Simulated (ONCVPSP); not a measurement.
# Cr: generating and testing an ONCV potential

Task: generate the file, and judge it by its errors in other configurations, its logarithmic derivatives, its ghosts and its cutoff.

Program: ONCVPSP 4.0.1.1 (patched build). Reference atom: PBE, scalar-relativistic, spherical and spin-unpolarised. All values are calculated.

## Step 1: Starting point

The settings as typed:

| Quantity | Value |
| --- | --- |
| element | chromium (Cr, Z = 24) |
| type | optimised norm-conserving Vanderbilt (ONCV) |
| frozen core | [Ne] |
| valence charge | 14 |
| reference configuration | 3s2 3p6 3d5 4s1 |
| partial waves | 3s+4s: rc 1.75 bohr, ncon 3, nbas 8, qcut 8.6 1/bohr, 2 projectors; 3p: rc 1.30 bohr, ncon 4, nbas 8, qcut 8.2 1/bohr, 2 projectors, debl 2.2 Ha; 3d: rc 1.25 bohr, ncon 4, nbas 8, qcut 10.2 1/bohr, 2 projectors, debl 1.8 Ha |
| local potential | polynomial inside 1.00 bohr (lpopt 5, dvloc0 0 Ha) |
| core correction | Teter function, fcfact 2.5, rcfact 1.75 |

The outer shells as boxes (Hund's rule for the drawing; the calculation is spin-unpolarised):

```
[Ne] core
3s [↑↓]
3p [↑↓][↑↓][↑↓]
3d [↑ ][↑ ][↑ ][↑ ][↑ ]
4s [↑ ]
```

An earlier all-electron run gives the scale for the radii.

All-electron outer shells of the reference configuration (PBE, scalar-relativistic, ld1.x):

```tsv
shell	level (eV)	outermost node (bohr)	outermost maximum (bohr)
2p	-560.70	–	0.20
3s	-73.99	0.36	0.78
3p	-45.44	0.33	0.80
4s	-4.01	1.12	2.74
3d	-2.91	–	0.84
4p	-0.99	1.25	3.94
```

## Step 2: Generation

Contents of Cr.dat:

```
# ATOM AND REFERENCE CONFIGURATION
# atsym  z   nc   nv     iexc    psfile
  Cr 24.00    3    4        4      upf
#
#   n    l    f
    1    0    2.00
    2    0    2.00
    2    1    6.00
    3    0    2.00
    3    1    6.00
    3    2    5.00
    4    0    1.00
#
# PSEUDOPOTENTIAL AND OPTIMIZATION
# lmax
    2
#
#   l,   rc,      ep,       ncon, nbas, qcut
    0    1.75    0.00    3    8    8.60
    1    1.30    0.00    4    8    8.20
    2    1.25    0.00    4    8   10.20
#
# LOCAL POTENTIAL
# lloc, lpopt,  rc(5),   dvloc0
    4    5    1.00    0.00
#
# VANDERBILT-KLEINMAN-BYLANDER PROJECTORs
# l, nproj, debl
    0    2    2.90
    1    2    2.20
    2    2    1.80
#
# MODEL CORE CHARGE
# icmod, fcfact, rcfact
    3    2.50    1.75
#
# LOG DERIVATIVE ANALYSIS
# epsh1, epsh2, depsh
   -4.00    5.00    0.02
#
# OUTPUT GRID
# rlmax, drl
    6.00    0.01
#
# TEST CONFIGURATIONS
# ncnf
    4
# nvcnf
#   n    l    f
    4
    3    0    2.00
    3    1    6.00
    3    2    5.00
    4    0    0.00
#
    4
    3    0    2.00
    3    1    6.00
    3    2    4.00
    4    0    0.00
#
    4
    3    0    2.00
    3    1    6.00
    3    2    3.00
    4    0    0.00
#
    5
    3    0    2.00
    3    1    6.00
    3    2    4.00
    4    0    1.00
    4    1    1.00
#
```

The run is started by

```
oncvpsp.x < Cr.dat > Cr.out
```

What the program wrote to Cr.out (without the consistency checks and plot data):

```text
ONCVPSP  (Optimized Norm-Conservinng Vanderbilt PSeudopotential)
scalar-relativistic version 4.0.1.1, modified

#   n    l    f        energy (Ha)
    1    0    2.00    -2.1612152E+02
    2    0    2.00    -2.4517176E+01
    2    1    6.00    -2.0605301E+01
    3    0    2.00    -2.7191384E+00
    3    1    6.00    -1.6700090E+00
    3    2    5.00    -1.0706025E-01
    4    0    1.00    -1.4726729E-01

Reference configufation results
  iterations    45
  all-electron total energy (Ha)   -1.05052795D+03

Begin loop to  construct optimized pseudo wave functions
and semi-local pseudopoentials for all angular momenta

Calculating optimized projector #   1

 for l=   0

    Fraction of norm inside rc  0.979829
    Optimizing pswf for qcut=   8.61 a_B^-1,  ecut=  37.08 Ha
    Residual kinetic energy error=  8.50D-09 Ha

    Energy error per electron        Cutoff
         Ha          eV             Ha
         0.01000     0.27211        7.23
         0.00100     0.02721       16.69
         0.00010     0.00272       23.04
         0.00001     0.00027       27.56

Calculating optimized projector #   2

 for l=   0

    Fraction of norm inside rc  0.066073
    Optimizing pswf for qcut=   8.61 a_B^-1,  ecut=  37.08 Ha
    Residual kinetic energy error=  6.04D-09 Ha

    Energy error per electron        Cutoff
         Ha          eV             Ha
         0.01000     0.27211        5.14
         0.00100     0.02721        9.09
         0.00010     0.00272       21.01
         0.00001     0.00027       26.33

   Wellstate for l =  1  n =  4
     eigenvalue =   0.5300
     asymptotic potential =   1.0300
     half-point radius =  2.7386

Calculating optimized projector #   1

 for l=   1

    Fraction of norm inside rc  0.821072
    Optimizing pswf for qcut=   8.20 a_B^-1,  ecut=  33.65 Ha
    Residual kinetic energy error=  1.47D-05 Ha

    Energy error per electron        Cutoff
         Ha          eV             Ha
         0.01000     0.27211       19.99
         0.00100     0.02721       25.53
         0.00010     0.00272       30.18
         0.00001     0.00027       35.32

Calculating optimized projector #   2

 for l=   1

    Fraction of norm inside rc  0.081038
    Optimizing pswf for qcut=   8.20 a_B^-1,  ecut=  33.65 Ha
    Residual kinetic energy error=  5.48D-06 Ha

    Energy error per electron        Cutoff
         Ha          eV             Ha
         0.01000     0.27211       17.08
         0.00100     0.02721       23.21
         0.00010     0.00272       28.39
         0.00001     0.00027       32.54

   Wellstate for l =  2  n =  4
     eigenvalue =   1.6929
     asymptotic potential =   2.1929
     half-point radius =  2.3624

Calculating optimized projector #   1

 for l=   2

    Fraction of norm inside rc  0.506819
    Optimizing pswf for qcut=  10.20 a_B^-1,  ecut=  52.06 Ha
    Residual kinetic energy error=  2.23D-04 Ha

    Energy error per electron        Cutoff
         Ha          eV             Ha
         0.01000     0.27211       39.00
         0.00100     0.02721       46.88
         0.00010     0.00272       74.56
         0.00001     0.00027      159.40

Calculating optimized projector #   2

 for l=   2

    Fraction of norm inside rc  0.178317
    Optimizing pswf for qcut=  10.20 a_B^-1,  ecut=  52.06 Ha
    Residual kinetic energy error=  6.12D-04 Ha

    Energy error per electron        Cutoff
         Ha          eV             Ha
         0.01000     0.27211       41.73
         0.00100     0.02721       50.38
         0.00010     0.00272       78.08
         0.00001     0.00027      166.57

Construct Vanderbilt / Kleinmman-Bylander projectors

B matrix Hermiticity error, ll=   0
   1   2    1.7947E-04

  Orthonormal projector coefficients  9.2556E+00  1.4799E+00

B matrix Hermiticity error, ll=   1
   1   2    2.4965E-04

  Orthonormal projector coefficients  4.4407E+00  6.2920E-01

B matrix Hermiticity error, ll=   2
   1   2    1.9857E-04

  Orthonormal projector coefficients -7.2915E+00 -2.4274E+00

Model core correction analysis
  based on d2Exc/dn_idn_j

d2excae - all-electron derivatives

   -4.180235D-02   -3.826241D-02   -2.366861D-02   -1.802919D-03
   -3.826274D-02   -3.623130D-02   -2.358604D-02   -2.225101D-03
   -2.366913D-02   -2.358634D-02   -2.132439D-02   -1.001994D-02
   -1.802591D-03   -2.224368D-03   -1.001582D-02   -3.307254D-02

d2excps - pseudofunction derivatives with no core correction

   -5.041816D-02   -3.919523D-02   -2.486750D-02   -2.455255D-03
   -3.919663D-02   -3.759045D-02   -2.583806D-02   -2.267827D-03
   -2.486788D-02   -2.583837D-02   -2.260807D-02   -1.002573D-02
   -2.455572D-03   -2.267094D-03   -1.002162D-02   -3.311273D-02

rms 2nd derivative error    2.415372E-03

rmatch, rhocmatch    0.4653   27.9821

Teter function model core charge with specified parameters

d2excps - pseudofunction derivatives with core correction

   -3.693887D-02   -3.393842D-02   -2.253144D-02   -1.660300D-03
   -3.393833D-02   -3.400437D-02   -2.396541D-02   -1.974652D-03
   -2.253157D-02   -2.396564D-02   -2.155828D-02   -9.898267D-03
   -1.659938D-03   -1.973899D-03   -9.894151D-03   -3.306571D-02

rms 2nd derivative error    2.078695E-03

Pseudoatom total energy  -87.202891

Diagnostic tests using Vanderbilt-Kleinman-Bylander pseudopotentials
  1 or more projectors used as specified by nproj input data

   l    rcore       rmatch      e in        delta e   norm test  slope test

   0   1.7560230   1.8093397  -2.7191384   0.0000021   1.0001514   1.0001322
   0   1.7560230   1.8093397  -0.1472673   0.0000018   1.0000219   1.0000117

   1   1.3020605   1.3415939  -1.6700090  -0.0000056   1.0001212   1.0001402
   1   1.3020605   1.3415939   0.5299910   0.0000231   1.0002913   1.0002913

   2   1.2561552   1.2942948  -0.1070602   0.0000025   1.0000698   1.0000658
   2   1.2561552   1.2942948   1.6929398  -0.0000008   1.0002512   1.0002512

 Testing for bound ghosts
   n   l    E NL Schr. Eq   E Basis Diag.   E Cutoff

   1   0       -2.719136       -2.719136     85.92
   2   0       -0.147265       -0.093058     85.92

   2   1       -1.670015       -1.669846    178.78

   3   2       -0.107058       -0.082456    217.96

 Testing for highly-localized positive-energy ghosts
       l    <radius>/rc     E Basis Diag.   E Cutoff

Test configuration 0

   n   l     f        eae           eps        diff
   1   0  2.0000 -216.12151506
   2   0  2.0000  -24.51717551
   2   1  6.0000  -20.60530078
   3   0  2.0000   -2.71913842   -2.71913628    2.14D-06
   3   1  6.0000   -1.67000899   -1.67001456   -5.57D-06
   3   2  5.0000   -0.10706025   -0.10705780    2.45D-06
   4   0  1.0000   -0.14726729   -0.14726549    1.80D-06

    Total energies and differences
      AE_ref= -1.05052795D+03  AE_tst= -1.05052795D+03  dif=  0.00D+00
      PS_ref= -8.72028910D+01  PS_tst= -8.72028910D+01  dif= -1.89D-12
      PSP excitation error=  1.89D-12

Test configuration 1

   n   l     f        eae           eps        diff
   1   0  2.0000 -216.38041077
   2   0  2.0000  -24.76630002
   2   1  6.0000  -20.85527375
   3   0  2.0000   -2.97610283   -2.97604438    5.85D-05
   3   1  6.0000   -1.92842173   -1.92833498    8.67D-05
   3   2  5.0000   -0.36288425   -0.36292650   -4.22D-05

    Total energies and differences
      AE_ref= -1.05052795D+03  AE_tst= -1.05027432D+03  dif=  2.54D-01
      PS_ref= -8.72028910D+01  PS_tst= -8.69492856D+01  dif=  2.54D-01
      PSP excitation error=  2.60D-05

Test configuration 2

   n   l     f        eae           eps        diff
   1   0  2.0000 -216.90515256
   2   0  2.0000  -25.30647823
   2   1  6.0000  -21.39391800
   3   0  2.0000   -3.49658088   -3.49733443   -7.54D-04
   3   1  6.0000   -2.44236908   -2.44254631   -1.77D-04
   3   2  4.0000   -0.83993251   -0.83975742    1.75D-04

    Total energies and differences
      AE_ref= -1.05052795D+03  AE_tst= -1.04968441D+03  dif=  8.44D-01
      PS_ref= -8.72028910D+01  PS_tst= -8.63593582D+01  dif=  8.44D-01
      PSP excitation error=  1.32D-05

Test configuration 3

psatom: WARNING lschvkbb convergence error n,l,iter=   3   2   3
ea(ii),et,emin,emax -1.070578E-01 -1.177636E-01 -1.177636E-01 -1.177636E-01
run_config: WARNING for fully non-local PS atom, stg. 1
 WARNING no output for configuration 4

Test configuration 4

   n   l     f        eae           eps        diff
   1   0  2.0000 -216.32032874
   2   0  2.0000  -24.73455686
   2   1  6.0000  -20.82082465
   3   0  2.0000   -2.92097308   -2.92124571   -2.73D-04
   3   1  6.0000   -1.86654848   -1.86659219   -4.37D-05
   3   2  4.0000   -0.27345997   -0.27306526    3.95D-04
   4   0  1.0000   -0.21385940   -0.21391707   -5.77D-05
   4   1  1.0000   -0.07760445   -0.07762336   -1.89D-05

    Total energies and differences
      AE_ref= -1.05052795D+03  AE_tst= -1.05039909D+03  dif=  1.29D-01
      PS_ref= -8.72028910D+01  PS_tst= -8.70742040D+01  dif=  1.29D-01
      PSP excitation error=  1.78D-04
```

Run time: 5.9 s. Hardware: 1 thread of Neoverse-N1, shared host.

All-electron and pseudo partial waves u(r) = r·R(r), from the program's wave files:

| r (bohr) | 3p AE | 3p PS | 3d AE | 3d PS |
| --- | --- | --- | --- | --- |
| 0.088 | -0.4171 | 0.0370 | 0.0335 | 0.0064 |
| 0.175 | -0.5539 | 0.1403 | 0.1496 | 0.0468 |
| 0.262 | -0.3023 | 0.2947 | 0.3038 | 0.1414 |
| 0.350 | 0.0955 | 0.4796 | 0.4556 | 0.2894 |
| 0.438 | 0.4742 | 0.6675 | 0.5821 | 0.4656 |
| 0.525 | 0.7636 | 0.8330 | 0.6766 | 0.6328 |
| 0.612 | 0.9558 | 0.9616 | 0.7420 | 0.7636 |
| 0.700 | 1.0608 | 1.0444 | 0.7814 | 0.8427 |
| 0.788 | 1.0950 | 1.0782 | 0.7991 | 0.8683 |
| 0.875 | 1.0790 | 1.0686 | 0.8006 | 0.8538 |
| 0.962 | 1.0301 | 1.0255 | 0.7906 | 0.8191 |
| 1.050 | 0.9605 | 0.9590 | 0.7725 | 0.7817 |
| 1.138 | 0.8805 | 0.8801 | 0.7491 | 0.7502 |
| 1.225 | 0.7977 | 0.7976 | 0.7227 | 0.7227 |
| 1.312 | 0.7158 | 0.7157 | 0.6947 | 0.6947 |
| 1.400 | 0.6365 | 0.6364 | 0.6656 | 0.6656 |
| 1.487 | 0.5634 | 0.5633 | 0.6369 | 0.6368 |
| 1.575 | 0.4954 | 0.4954 | 0.6083 | 0.6082 |
| 1.662 | 0.4346 | 0.4345 | 0.5808 | 0.5807 |
| 1.750 | 0.3794 | 0.3794 | 0.5539 | 0.5539 |
| 1.838 | 0.3303 | 0.3303 | 0.5282 | 0.5282 |
| 1.925 | 0.2874 | 0.2874 | 0.5039 | 0.5039 |
| 2.012 | 0.2496 | 0.2496 | 0.4808 | 0.4808 |
| 2.100 | 0.2160 | 0.2160 | 0.4585 | 0.4585 |
| 2.188 | 0.1868 | 0.1867 | 0.4374 | 0.4374 |
| 2.275 | 0.1615 | 0.1615 | 0.4177 | 0.4176 |

Densities times 4π (e/bohr³); a dash where the program caps the true core:

| r (bohr) | pseudo valence | true core | model core |
| --- | --- | --- | --- |
| 0.088 | 10.89 | – | 67.41 |
| 0.262 | 18.06 | – | 50.27 |
| 0.438 | 27.09 | 40.74 | 27.26 |
| 0.612 | 28.18 | 3.582 | 10.45 |
| 0.788 | 20.95 | 0.2895 | 2.53 |
| 0.962 | 12.54 | 0.02368 | 0.3196 |
| 1.138 | 6.823 | 0.001905 | 0.007884 |
| 1.312 | 3.691 | 0.0001599 | 0.001254 |
| 1.487 | 2.021 | 1.356e-05 | 0.0005078 |
| 1.662 | 1.155 | 1.14e-06 | 1.135e-05 |
| 1.838 | 0.6982 | 1e-07 | 5.509e-05 |
| 2.012 | 0.4522 | 0 | 7.024e-07 |
| 2.188 | 0.3089 | 0 | 6.953e-06 |

## Step 3: The configuration tests of the same run

1 test gave no usable energy difference (3s2 3p6 3d3 4s0).

Energies count from the reference configuration 3s2 3p6 3d5 4s1; the error is all-electron less pseudo.

| valence configuration | charge | ΔE all-electron (eV) | error AE − PS (meV) |
| --- | --- | --- | --- |
| 3s2 3p6 3d5 4s0 | +1 | 6.902 | +0.7 |
| 3s2 3p6 3d4 4s0 | +2 | 22.954 | +0.4 |
| 3s2 3p6 3d4 4s1 4p1 | 0 | 3.507 | +4.8 |

## Step 4: Scattering by logarithmic derivatives

Taken from the files of the generation run. The phase is arctan(r·R′/R) of the radial function R, unwrapped, with energies in Ha. A pole is an energy at which the radial function vanishes at the test radius. The pseudo phase is shifted by a multiple of π to meet the all-electron one at the reference energy. Levels narrower than the energy grid can be missing from the poles. The last column is the largest difference on the grid between −0.5 and +0.5 Ha.

```tsv
channel	radius (bohr)	reference (Ha)	poles AE	poles PS	window around the reference with phases within 0.05 rad (Ha)	largest difference near zero (rad)
s	1.78	-0.15	-2.56, 4.41	-2.56, 4.29	the whole range	0.000
p	1.32	-1.67	-0.41	-0.41	the whole range	0.000
d	1.27	-0.11	1.47	1.47	the whole range	0.000
```

Phases (rad) along the scan:

| E (Ha) | s AE | s PS | p AE | p PS |
| --- | --- | --- | --- | --- |
| -3.98 | 1.228 | 1.228 | 0.941 | 0.941 |
| -3.50 | 1.118 | 1.118 | 0.747 | 0.747 |
| -3.02 | 0.392 | 0.392 | 0.359 | 0.359 |
| -2.54 | -1.584 | -1.584 | -0.334 | -0.334 |
| -2.06 | -1.782 | -1.782 | -0.946 | -0.946 |
| -1.58 | -1.887 | -1.887 | -1.261 | -1.261 |
| -1.10 | -1.998 | -1.998 | -1.430 | -1.430 |
| -0.62 | -2.162 | -2.162 | -1.535 | -1.535 |
| -0.14 | -2.467 | -2.467 | -1.613 | -1.613 |
| 0.34 | -3.076 | -3.076 | -1.677 | -1.677 |
| 0.82 | -3.792 | -3.793 | -1.736 | -1.736 |
| 1.30 | -4.190 | -4.191 | -1.798 | -1.798 |
| 1.78 | -4.386 | -4.388 | -1.868 | -1.868 |
| 2.26 | -4.497 | -4.500 | -1.955 | -1.955 |
| 2.74 | -4.570 | -4.573 | -2.076 | -2.076 |
| 3.22 | -4.622 | -4.626 | -2.258 | -2.259 |
| 3.70 | -4.663 | -4.668 | -2.556 | -2.558 |
| 4.18 | -4.697 | -4.704 | -3.022 | -3.028 |
| 4.66 | -4.728 | -4.739 | -3.546 | -3.553 |

## Step 5: Plane-wave cutoff and ghosts

From the same output: the cutoffs (Ha) at which the residual kinetic energy of the hardest occupied pseudo-wave falls to 1 and 0.1 mHa per electron are 47 Ha and 75 Ha.

The program's own ghost test: no bound ghost flagged; no localised positive-energy state flagged.

Cutoff (Ha) at which the first wave of each channel reaches a given error (Ha per electron):

| error | s | p | d |
| --- | --- | --- | --- |
| 1.0e-02 | 7.2 | 20.0 | 39.0 |
| 3.2e-03 | 9.3 | 23.0 | 43.1 |
| 1.0e-03 | 16.7 | 25.5 | 46.9 |
| 3.2e-04 | 20.2 | 28.1 | 50.9 |
| 1.0e-04 | 23.0 | 30.2 | 74.6 |
| 3.2e-05 | 25.4 | 32.1 | 139.3 |
| 1.0e-05 | 27.6 | 35.3 | 159.4 |

## Step 6: What came out

| quantity | value |
| --- | --- |
| cutoffs for 1 and 0.1 mHa per electron, occupied waves | 47 Ha and 75 Ha |
| bound ghosts | none found |
| GHOST(+) flags | none at low energy |
| largest test error (AE − PS) | +4.8 meV, for 3s2 3p6 3d4 4s1 4p1 (1 test unsolved) |
| largest phase difference near zero energy, channels read | 0.000 rad |
| rms error of d²Exc/dn², without and with the model core | 2.42 and 2.08 mHa |

**Reading.** The worst unpolarised test, 3s2 3p6 3d4 4s1 4p1, is off by 4.8 meV on 3.5 eV; by total energies transferability rates as very good where solved. Of the tests 1 gave no usable energy difference, which is a warning in itself. By its cutoff, 47 Ha for the looser tolerance, it is hard. At the looser tolerance the 3d wave is the slowest; 3p needs 26 Ha. No bound ghost shows below the valence levels. Near zero energy the phases of the channels with partial waves agree within 0.001 rad. These are tests on the free atom; a crystal test is still owed.
